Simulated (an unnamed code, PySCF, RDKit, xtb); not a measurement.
# AlSiH4BrO: from the formula to a structure, part 3 of 3

Only the formula AlSiH4BrO is given. Aim: find the structure of lowest free energy at 298.15 K, then its properties.

xtb, the unnamed code and PySCF; isolated molecules. The steps go on from the part before.

### 13 c927b at CCSD(T)/def2-SVP

The input, input.yaml:

```yaml
crystal:
  periodic: [false, false, false]
  atoms:
    - {symbol: Al, position_ang: [-0.405619, 0.068619, -0.488716]}
    - {symbol: Br, position_ang: [3.469658, 1.561086, 0.725358]}
    - {symbol: O, position_ang: [0.296679, 1.274378, 0.502094]}
    - {symbol: Si, position_ang: [1.401035, 2.203803, 1.267944]}
    - {symbol: H, position_ang: [0.547542, -0.914664, -1.276697]}
    - {symbol: H, position_ang: [-1.984425, 0.036702, -0.534533]}
    - {symbol: H, position_ang: [1.266190, 3.623396, 0.848208]}
    - {symbol: H, position_ang: [1.274844, 2.053092, 2.741390]}
basis:
  gaussian:
    orbitals: def2-SVP
correlation:
  method: ccsd_t
  frozen_orbitals: {O: 1, Si: 5, H: 0, Al: 5, Br: 9}
```

The run is started by

```sh
$ dft run input.yaml --threads 2 --pin off --max-ram 4350MiB --events-out events.jsonl --progress --plain --runs-dir runs
```

The program printed, shortened:

```text
Warning: RAYON_NUM_THREADS=2 ignored (pool sized by the plan → 2); use --threads N
Functional definition: HF
  name "HF"
[...]
962 factors; integrals over basis functions are off by at most 1.2e-3 eV
[...]
mean field -86533.86652373 eV, -3180.0609399856 hartree, gradient 7.1e-7 eV, S^2 0.000000; 0 other end points of the search recorded, 0 dependent functions left out
20 core orbitals not correlated: weight in the atoms' cores, before any rotation towards them, 1.000 or more for the frozen orbitals, at most 0.000 for the correlated occupied ones
reference -86533.86652373 eV, -3180.0609399856 hartree; 17, 17 occupied and 65, 65 virtual orbitals, 962 factors
second order -15.56020657 eV of doubles, -0.00000000 eV of singles
cycle   1  -15.94815358 eV  change   -3.9e-1 eV  update   9.4e-2
[...]
cycle   8  -16.46489224 eV  change   -1.4e-5 eV  update   4.0e-5
perturbative correction -0.34951758 eV, -0.0128445342 hartree
Total energy: -86550.68093355 eV, -3180.6788581494 hartree
```

Run time: 6.6 s. Hardware: 2 threads of Arm Neoverse V1, shared host.

### 14 Putting it together

Energies in kcal/mol from c447a; G adds the thermal terms to the CCSD(T)/def2-SVP + MP2/def2-TZVPP - MP2/def2-SVP energy. The columns left of the relaxed level are at the tight-binding geometries.

| label | SMILES | spin | GFN2-xTB | HF/STO-3G | r2SCAN-D4/def2-SVP | PBE0-D3(BJ)/def2-SVP | HF/def2-SVP | MP2/def2-SVP | CCSD(T)/def2-SVP + MP2/def2-TZVPP - MP2/def2-SVP | G | share at equilibrium | T1 |
| --- | --- | --- | --- | --- | --- | --- | --- | --- | --- | --- | --- | --- |
| c447a | [SiH3][O][AlH][Br] | singlet | 0.0 | 0.0 | 0.0 | 0.0 | 0.0 | 0.0 | 0.0 | 0.0 | 100.0 % | 0.010 |
| c927b | [AlH2][O][SiH2]Br | singlet | 12.8 | 19.4 | 15.6 | 15.3 | 17.5 | 16.8 | 15.2 | 15.0 | < 0.1 % | 0.010 |

Lowest found: c447a, `[SiH3][O][AlH][Br]`, a singlet of point group C1. Bond lengths: Al1–Br2 2.250 Å, Al1–O3 1.688 Å, O3–Si4 1.653 Å, Si4–H5 1.493 Å, Si4–H6 1.494 Å, Si4–H7 1.493 Å, Al1–H8 1.568 Å. Angles: Br2–Al1–O3 118.6°, Al1–O3–Si4 165.7°, Br2–Al1–H8 120.7°, O3–Al1–H8 120.7°, O3–Si4–H5 109.6°, O3–Si4–H6 110.6°, O3–Si4–H7 109.6°, H5–Si4–H6 109.0°, H5–Si4–H7 109.1°, H6–Si4–H7 109.0°.

```xyz
8

Al   -0.5462   -0.4226    0.5618
Br    0.7396   -0.8133    2.3665
O    -0.3390    1.0253   -0.2810
Si    0.1495    2.5110   -0.8174
H    -0.9961    3.4667   -0.7567
H     1.2644    3.0344    0.0283
H     0.6210    2.4025   -2.2299
H    -1.6127   -1.4734    0.0965
```

### 15 Density, orbitals and dipole (PBE0/def2-TZVPD)

The input, input.yaml:

```yaml
crystal:
  periodic: [false, false, false]
  atoms:
    - {symbol: Al, position_ang: [-0.546179, -0.422615, 0.561816]}
    - {symbol: Br, position_ang: [0.739623, -0.813309, 2.366520]}
    - {symbol: O, position_ang: [-0.338967, 1.025335, -0.280971]}
    - {symbol: Si, position_ang: [0.149473, 2.510987, -0.817419]}
    - {symbol: H, position_ang: [-0.996146, 3.466671, -0.756683]}
    - {symbol: H, position_ang: [1.264423, 3.034430, 0.028262]}
    - {symbol: H, position_ang: [0.621024, 2.402538, -2.229912]}
    - {symbol: H, position_ang: [-1.612700, -1.473379, 0.096458]}
basis:
  gaussian:
    orbitals: def2-TZVPD
hamiltonian:
  xc: pbe0
output: {forces: true, orbitals: {seedname: orbitals}}
```

The run is started by

```sh
$ dft run input.yaml --threads 2 --pin off --max-ram 4350MiB --events-out events.jsonl --progress --plain --runs-dir runs
```

The program printed, shortened:

```text
Warning: RAYON_NUM_THREADS=2 ignored (pool sized by the plan → 2); use --threads N
[... 2 set-up lines as earlier in the session ...]
[...]
1450 factors; their error is unknown
[...]
mean field -86621.93178884 eV, -3183.2972787858 hartree, gradient 1.8e-5 eV, S^2 0.000000; 0 other end points of the search recorded, 0 dependent functions left out
[...]
reference -86621.93183174 eV, -3183.2972803621 hartree; 37, 37 occupied and 182, 182 virtual orbitals, 1450 factors
[...]
Atom 3 at     0.149473     2.510987    -0.817419 Å, force    -0.143372    -0.509127     0.211109 eV/Å
Atom 4 at    -0.996146     3.466671    -0.756683 Å, force     0.091700    -0.109805     0.002098 eV/Å
Atom 5 at     1.264423     3.034430     0.028262 Å, force    -0.108659    -0.062614    -0.074021 eV/Å
Atom 6 at     0.621024     2.402538    -2.229912 Å, force    -0.051302    -0.015685     0.132178 eV/Å
Atom 7 at    -1.612700    -1.473379     0.096458 Å, force     0.028932     0.028124     0.012706 eV/Å
Dipole moment:    -0.115684     0.013442    -0.145928 e Å
```

Wall time 10 s (2 threads of Arm Neoverse V1, shared host); peak memory 0.7 GiB.

### 16 Frequencies after a tight-binding relaxation (GFN2-xTB)

The input, start.xyz:

```xyz
8
c447a
Al    -0.546179    -0.422615     0.561816
Br     0.739623    -0.813309     2.366520
O     -0.338967     1.025335    -0.280971
Si     0.149473     2.510987    -0.817419
H     -0.996146     3.466671    -0.756683
H      1.264423     3.034430     0.028262
H      0.621024     2.402538    -2.229912
H     -1.612700    -1.473379     0.096458
```

The run is started by

```sh
$ xtb start.xyz --gfn 2 --ohess tight
```

The program printed, shortened:

```text
[...]
         ::                     SUMMARY                     ::
         :::::::::::::::::::::::::::::::::::::::::::::::::::::
         :: total energy             -13.191620317190 Eh    ::
         :: gradient norm              0.000094552861 Eh/a0 ::
         :: HOMO-LUMO gap              4.840031980545 eV    ::
         ::.................................................::
         :: SCC energy               -13.267447739745 Eh    ::
         :: -> isotropic ES            0.072016067657 Eh    ::
         :: -> anisotropic ES         -0.001285638953 Eh    ::
         :: -> anisotropic XC         -0.018215031123 Eh    ::
         :: -> dispersion             -0.004952773226 Eh    ::
         :: repulsion energy           0.075827422556 Eh    ::
         :: add. restraining           0.000000000000 Eh    ::
         :: total charge               0.000000000000 e     ::
         :::::::::::::::::::::::::::::::::::::::::::::::::::::
[...]
          | TOTAL ENERGY              -13.191620317194 Eh   |
          | TOTAL ENTHALPY            -13.147339596847 Eh   |
          | TOTAL FREE ENERGY         -13.189062377085 Eh   |
          | GRADIENT NORM               0.000094560343 Eh/α |
[...]
```

### 17 Electronic excitations (TD-CAM-B3LYP/def2-SVPD)

An in-house driver calls PySCF's response routines at TD-CAM-B3LYP/def2-SVPD; it has no typed input.

The program printed:

```text
coarse grid: 35168 points
cycle   1  E = -3183.3168524630  dE = -9.831e-01  |g| = 7.906e-01  |ddm| = 3.623e+00
cycle   2  E = -3183.1637766941  dE =  1.531e-01  |g| = 1.206e+00  |ddm| = 2.753e+00
cycle   3  E = -3183.4413889495  dE = -2.776e-01  |g| = 6.923e-02  |ddm| = 1.364e+00
cycle   4  E = -3183.4426200220  dE = -1.231e-03  |g| = 2.725e-02  |ddm| = 2.001e-01
cycle   5  E = -3183.4428425554  dE = -2.225e-04  |g| = 8.335e-03  |ddm| = 5.927e-02
cycle   6  E = -3183.4428507123  dE = -8.157e-06  |g| = 8.305e-04  |ddm| = 1.114e-02
final grid: 69592 points
cycle   7  E = -3183.4428124419  dE = -3.135e-07  |g| = 5.936e-04  |ddm| = 2.978e-03
cycle   8  E = -3183.4428124499  dE = -8.031e-09  |g| = 6.066e-04  |ddm| = 1.174e-03
cycle   9  E = -3183.4428125014  dE = -5.150e-08  |g| = 1.158e-04  |ddm| = 6.337e-04
cycle  10  E = -3183.4428125040  dE = -2.618e-09  |g| = 2.340e-05  |ddm| = 1.377e-04
cycle  11  E = -3183.4428125044  dE = -3.238e-10  |g| = 5.241e-06  |ddm| = 1.083e-04
converged SCF energy = -3183.4428125044

Static polarisability (au): isotropic 75.819, principal 64.882 75.315 87.260

Singlet excitations
state   eV       nm        f      main configurations
  1   6.3760    194.5   0.00192   H->L 0.94
  2   6.7256    184.3   0.00609   H-2->L 0.79, H-4->L 0.14
  3   6.8304    181.5   0.01943   H->L+1 0.48, H-1->L 0.38
  4   6.9513    178.4   0.07928   H-1->L 0.48, H->L+1 0.36
  5   7.0163    176.7   0.03845   H-1->L+1 0.85
  6   7.2295    171.5   0.04667   H-2->L+1 0.75
  7   7.4583    166.2   0.02068   H-3->L+1 0.72, H-1->L+3 0.11
  8   7.6576    161.9   0.08437   H-3->L 0.87

Triplet excitations (Tamm-Dancoff, eV): 6.1165 6.3045 6.4232
```

The roots found:

| excited state | energy (eV) | strength |
| --- | --- | --- |
| 1 | 6.376 | 0.0019 |
| 2 | 6.726 | 0.0061 |
| 3 | 6.830 | 0.0194 |
| 4 | 6.951 | 0.0793 |
| 5 | 7.016 | 0.0384 |
| 6 | 7.229 | 0.0467 |
| 7 | 7.458 | 0.0207 |
| 8 | 7.658 | 0.0844 |

### 18 NMR shieldings (GIAO PBE0/pcSseg-1)

An in-house driver calls PySCF's response routines at GIAO PBE0/pcSseg-1; it has no typed input.

The program printed:

```text
coarse grid: 35168 points
cycle   1  E = -3182.8111671776  dE = -1.072e+00  |g| = 1.049e+00  |ddm| = 2.687e+00
cycle   2  E = -3182.4668108354  dE =  3.444e-01  |g| = 1.566e+00  |ddm| = 1.517e+00
cycle   3  E = -3182.9230107883  dE = -4.562e-01  |g| = 3.041e-01  |ddm| = 1.245e+00
cycle   4  E = -3182.9396750159  dE = -1.666e-02  |g| = 3.763e-02  |ddm| = 2.178e-01
cycle   5  E = -3182.9398935024  dE = -2.185e-04  |g| = 1.518e-02  |ddm| = 5.272e-02
cycle   6  E = -3182.9399611932  dE = -6.769e-05  |g| = 4.149e-03  |ddm| = 2.102e-02
cycle   7  E = -3182.9399639543  dE = -2.761e-06  |g| = 7.568e-04  |ddm| = 4.450e-03
final grid: 69592 points
cycle   8  E = -3182.9399417976  dE = -5.377e-08  |g| = 8.497e-04  |ddm| = 1.657e-03
cycle   9  E = -3182.9399417788  dE =  1.879e-08  |g| = 9.672e-04  |ddm| = 1.426e-03
cycle  10  E = -3182.9399418810  dE = -1.022e-07  |g| = 1.412e-04  |ddm| = 6.870e-04
cycle  11  E = -3182.9399418845  dE = -3.545e-09  |g| = 1.650e-05  |ddm| = 9.527e-05
cycle  12  E = -3182.9399418846  dE = -5.002e-11  |g| = 3.049e-06  |ddm| = 1.632e-05
converged SCF energy = -3182.9399418846

GIAO shielding tensors (ppm)
atom      isotropic    diamagn.    paramagn.     s11        s22        s33       span
  0 Al     415.179     794.256    -379.077    377.808    396.954    470.775     92.967
  1 Br    2609.678    3125.341    -515.663   2293.343   2545.914   2989.778    696.435
  2 O      273.494     397.532    -124.038    236.547    274.209    309.727     73.180
  3 Si     391.539     877.359    -485.820    349.307    354.454    470.857    121.550
  4 H       26.159      27.142      -0.983     22.906     24.358     31.212      8.306
  5 H       26.017      27.845      -1.828     22.420     25.116     30.513      8.093
  6 H       26.159      27.789      -1.630     22.907     24.350     31.220      8.314
  7 H       26.672      27.846      -1.173     22.173     24.408     33.436     11.263
```

Isotropic shieldings, averaged over atoms that the bond graph makes equivalent (absolute, not shifts; non-relativistic, which misses 10 ppm and more beside bromine and heavier atoms):

| atoms | shielding (ppm) |
| --- | --- |
| Al1 | 415.2 |
| Br2 | 2609.7 |
| O3 | 273.5 |
| Si4 | 391.5 |
| H5, H6, H7 | 26.11 |
| H8 | 26.67 |

### 19 The cation at the same geometry (PBE0/def2-TZVPD)

Changes to input.yaml since step 15:

```diff
@@ -14,4 +14,7 @@
     orbitals: def2-TZVPD
+total_charge: 1
+magnetization:
+  spin_polarized: true
+  initial_magnetization: 1
 hamiltonian:
-  xc: pbe0
-output: {forces: true, orbitals: {seedname: orbitals}}
+  xc: {name: PBE0}
```

The run is started by

```sh
$ dft run input.yaml --threads 2 --pin off --max-ram 4350MiB --events-out events.jsonl --progress --plain --runs-dir runs
```

The program printed, shortened:

```text
Warning: RAYON_NUM_THREADS=2 ignored (pool sized by the plan → 2); use --threads N
[... 2 set-up lines as earlier in the session ...]
[...]
1450 factors; their error is unknown
[...]
mean field -86611.38973857 eV, -3182.9098655839 hartree, gradient 2.2e-6 eV, S^2 0.757352; 8 other end points of the search recorded, 0 dependent functions left out
reference -86611.38977696 eV, -3182.9098669948 hartree; 37, 36 occupied and 182, 183 virtual orbitals, 1450 factors
Total energy: -86611.38977696 eV, -3182.9098669948 hartree
```

Run time: 2.3 min. Hardware: 2 threads of Arm Neoverse V1, shared host; peak memory 1.4 GiB.

Difference from the parent: 10.54 eV.

### 20 The anion at the same geometry (PBE0/def2-TZVPD)

The input, input.yaml:

```yaml
crystal:
  periodic: [false, false, false]
  atoms:
    - symbol: Al
      position_ang: [-0.546179, -0.422615, 0.561816]
    - symbol: Br
      position_ang: [0.739623, -0.813309, 2.366520]
    - symbol: O
      position_ang: [-0.338967, 1.025335, -0.280971]
    - symbol: Si
      position_ang: [0.149473, 2.510987, -0.817419]
    - symbol: H
      position_ang: [-0.996146, 3.466671, -0.756683]
    - symbol: H
      position_ang: [1.264423, 3.034430, 0.028262]
    - symbol: H
      position_ang: [0.621024, 2.402538, -2.229912]
    - symbol: H
      position_ang: [-1.612700, -1.473379, 0.096458]
basis:
  gaussian: {orbitals: def2-TZVPD}
total_charge: -1
magnetization: {spin_polarized: true, initial_magnetization: 1}
hamiltonian: {xc: pbe0}
scf: {lower_state_search: off}
```

The run is started by

```sh
$ dft run input.yaml --threads 2 --pin off --max-ram 4350MiB --events-out events.jsonl --progress --plain --runs-dir runs
```

The program printed, shortened:

```text
Warning: RAYON_NUM_THREADS=2 ignored (pool sized by the plan → 2); use --threads N
[... 2 set-up lines as earlier in the session ...]
[...]
1450 factors; their error is unknown
[...]
mean field -86621.67337539 eV, -3183.2877822667 hartree, gradient 1.4e-6 eV, S^2 0.755637; 0 other end points of the search recorded, 0 dependent functions left out
reference -86621.67342420 eV, -3183.2877840604 hartree; 38, 37 occupied and 181, 182 virtual orbitals, 1450 factors
Total energy: -86621.67342420 eV, -3183.2877840604 hartree
Checks for a lower state left out: stability, starts, cluster_reference, orbital_swaps, neighbouring_geometries, increment
```

Run time: 23 s. Hardware: 2 threads of Arm Neoverse V1, shared host; peak memory 0.94 GiB.

Parent less the species with the added electron: -0.26 eV. The extra electron isn't bound at this geometry, so the number measures the basis, not the molecule.

### 21 The triplet at the same geometry (PBE0/def2-TZVPD)

The input, input.yaml:

```yaml
crystal:
  periodic: [false, false, false]
  atoms:
    - {symbol: Al, position_ang: [-0.546179, -0.422615, 0.561816]}
    - {symbol: Br, position_ang: [0.739623, -0.813309, 2.366520]}
    - {symbol: O, position_ang: [-0.338967, 1.025335, -0.280971]}
    - {symbol: Si, position_ang: [0.149473, 2.510987, -0.817419]}
    - {symbol: H, position_ang: [-0.996146, 3.466671, -0.756683]}
    - {symbol: H, position_ang: [1.264423, 3.034430, 0.028262]}
    - {symbol: H, position_ang: [0.621024, 2.402538, -2.229912]}
    - {symbol: H, position_ang: [-1.612700, -1.473379, 0.096458]}
basis:
  gaussian:
    orbitals: def2-TZVPD
magnetization:
  spin_polarized: true
  initial_magnetization: 2
hamiltonian:
  xc: {name: PBE0}
```

The run is started by

```sh
$ dft run input.yaml --threads 2 --pin off --max-ram 4350MiB --events-out events.jsonl --progress --plain --runs-dir runs
```

The program printed, shortened:

```text
Warning: RAYON_NUM_THREADS=2 ignored (pool sized by the plan → 2); use --threads N
[... 2 set-up lines as earlier in the session ...]
[...]
1450 factors; their error is unknown
[...]
mean field -86615.97616239 eV, -3183.0784135504 hartree, gradient 7.5e-6 eV, S^2 2.007062; 8 other end points of the search recorded, 0 dependent functions left out
reference -86615.97620651 eV, -3183.0784151721 hartree; 38, 36 occupied and 181, 183 virtual orbitals, 1450 factors
Total energy: -86615.97620651 eV, -3183.0784151721 hartree
```

It took 80 s on 2 threads of Arm Neoverse V1, shared host; peak memory 1.3 GiB.

It lies 5.96 eV above the singlet.

### 22 Outcome

What follows sums up all 3 parts.

```
                                                       quantity                                                                               value
                                         lowest structure found                                                     [SiH3][O][AlH][Br], singlet, C1
                                                  next finalist                               [AlH2][O][SiH2]Br, singlet, 15.0 kcal/mol higher in G
                      share at equilibrium, among the finalists                                                                             100.0 %
                                                         funnel  34 starts, 27 minima at GFN2-xTB, 7 screening runs, 1 rescued, 3 relaxed, 2 ranked
harmonic wavenumbers, lowest and highest (PBE0-D3(BJ)/def2-SVP)                                                                    17 and 2241 cm⁻¹
                            rotational constants, same geometry                                                        0.256, 0.03061, 0.02761 cm⁻¹
                                dipole moment (PBE0/def2-TZVPD)                                                                              0.90 D
                                  HOMO energy (PBE0/def2-TZVPD)                                                                            -8.63 eV
                                  LUMO energy (PBE0/def2-TZVPD)                                                                            -1.12 eV
                                HOMO–LUMO gap (PBE0/def2-TZVPD)                                                                             7.51 eV
                     lowest excitation (TD-CAM-B3LYP/def2-SVPD)                                                                 6.38 eV (f = 0.002)
                   strongest of the states computed, same level                                                                 7.66 eV (f = 0.084)
            lowest triplet excitation, same level, Tamm-Dancoff                                                                             6.12 eV
                                     vertical ionisation energy                                                                            10.54 eV
                                     vertical electron affinity                                  -0.26 eV (unbound: the value depends on the basis)
                                  vertical triplet less singlet                                                                            +5.96 eV
```

The search ends on `[SiH3][O][AlH][Br]`. The margin of 15.0 kcal/mol over the next finalist is beyond the usual error of the last level; it says nothing of structures that weren't ranked. GFN2-xTB, HF/STO-3G, r2SCAN-D4/def2-SVP, PBE0-D3(BJ)/def2-SVP, HF/def2-SVP and MP2/def2-SVP already put its bonding pattern lowest among the structures in one piece. Lowest found is not proven lowest: the search is finite, and each finalist counts with one conformer. Patterns outside the rules of the enumeration were met only by chance. The lowest isomer need not be the one that is made and kept in a bottle, which depends on barriers.
